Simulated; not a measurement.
# LaHg2: the cost of one run

Program: an electronic-structure code. Level of theory: DFT PBE, scalar-relativistic, plane waves, PAW. These are calculated values, not measurements.

### 1 The starting structure

The structure is hexagonal, space group P6/mmm (No. 191). The conventional cell has a = 4.356 Å, b = 4.356 Å, c = 4.716 Å, α = 90.00°, β = 90.00°, γ = 120.00°. La (site symmetry 6/mmm) is surrounded by 12 Hg at 3.45 Å. Around Hg (site symmetry -6m2) lie 3 Hg at 2.51 Å.

Structure file:

```xyz
3
Lattice="4.3557 0.0000 0.0000 -2.1779 3.7722 0.0000 0.0000 0.0000 4.7162" Properties=species:S:1:pos:R:3 pbc="T T T"
La    0.0000    0.0000    0.0000
Hg    0.0000    2.5148    2.3581
Hg    2.1779    1.2574    2.3581
```

(A quick probe on a coarse mesh, which set the mesh and smearing, is not shown.)

### 3 Coarse relaxation

input.yaml

```yaml
crystal:
  lattice:
    - [4.3557215196, 0.0, 0.0]
    - [-2.1778607598, 3.7721654879, 0.0]
    - [0.0, 0.0, 4.7162100194]
  atoms:
    - { symbol: La, position: [0.0, 0.0, 0.0] }
    - { symbol: Hg, position: [0.3333333333, 0.6666666667, 0.5] }
    - { symbol: Hg, position: [0.6666666667, 0.3333333333, 0.5] }
basis:
  ecutwfc: 420
kpoints:
  mp_grid: { grid: [6, 6, 4] }
hamiltonian:
  xc: pbe
scf:
  occupations: { method: gaussian, width: 0.1 }
output:
  forces: true
  stress: true
  eigenvalues: true
relax:
  adjacent_minimum: "off"
  f_tol: 0.05
  max_steps: 80
  cell: { stress_tol: 0.5 }
```

Started as:

```bash
dft run input.yaml --threads 2 --pin off --max-ram 5632MiB --backend cpu --events-out ev --progress --plain --runs-dir out
```

What time and memory should one allow on 2 threads of Arm Neoverse V2, shared host?

About 18 s, with a peak of 0.39 GiB.
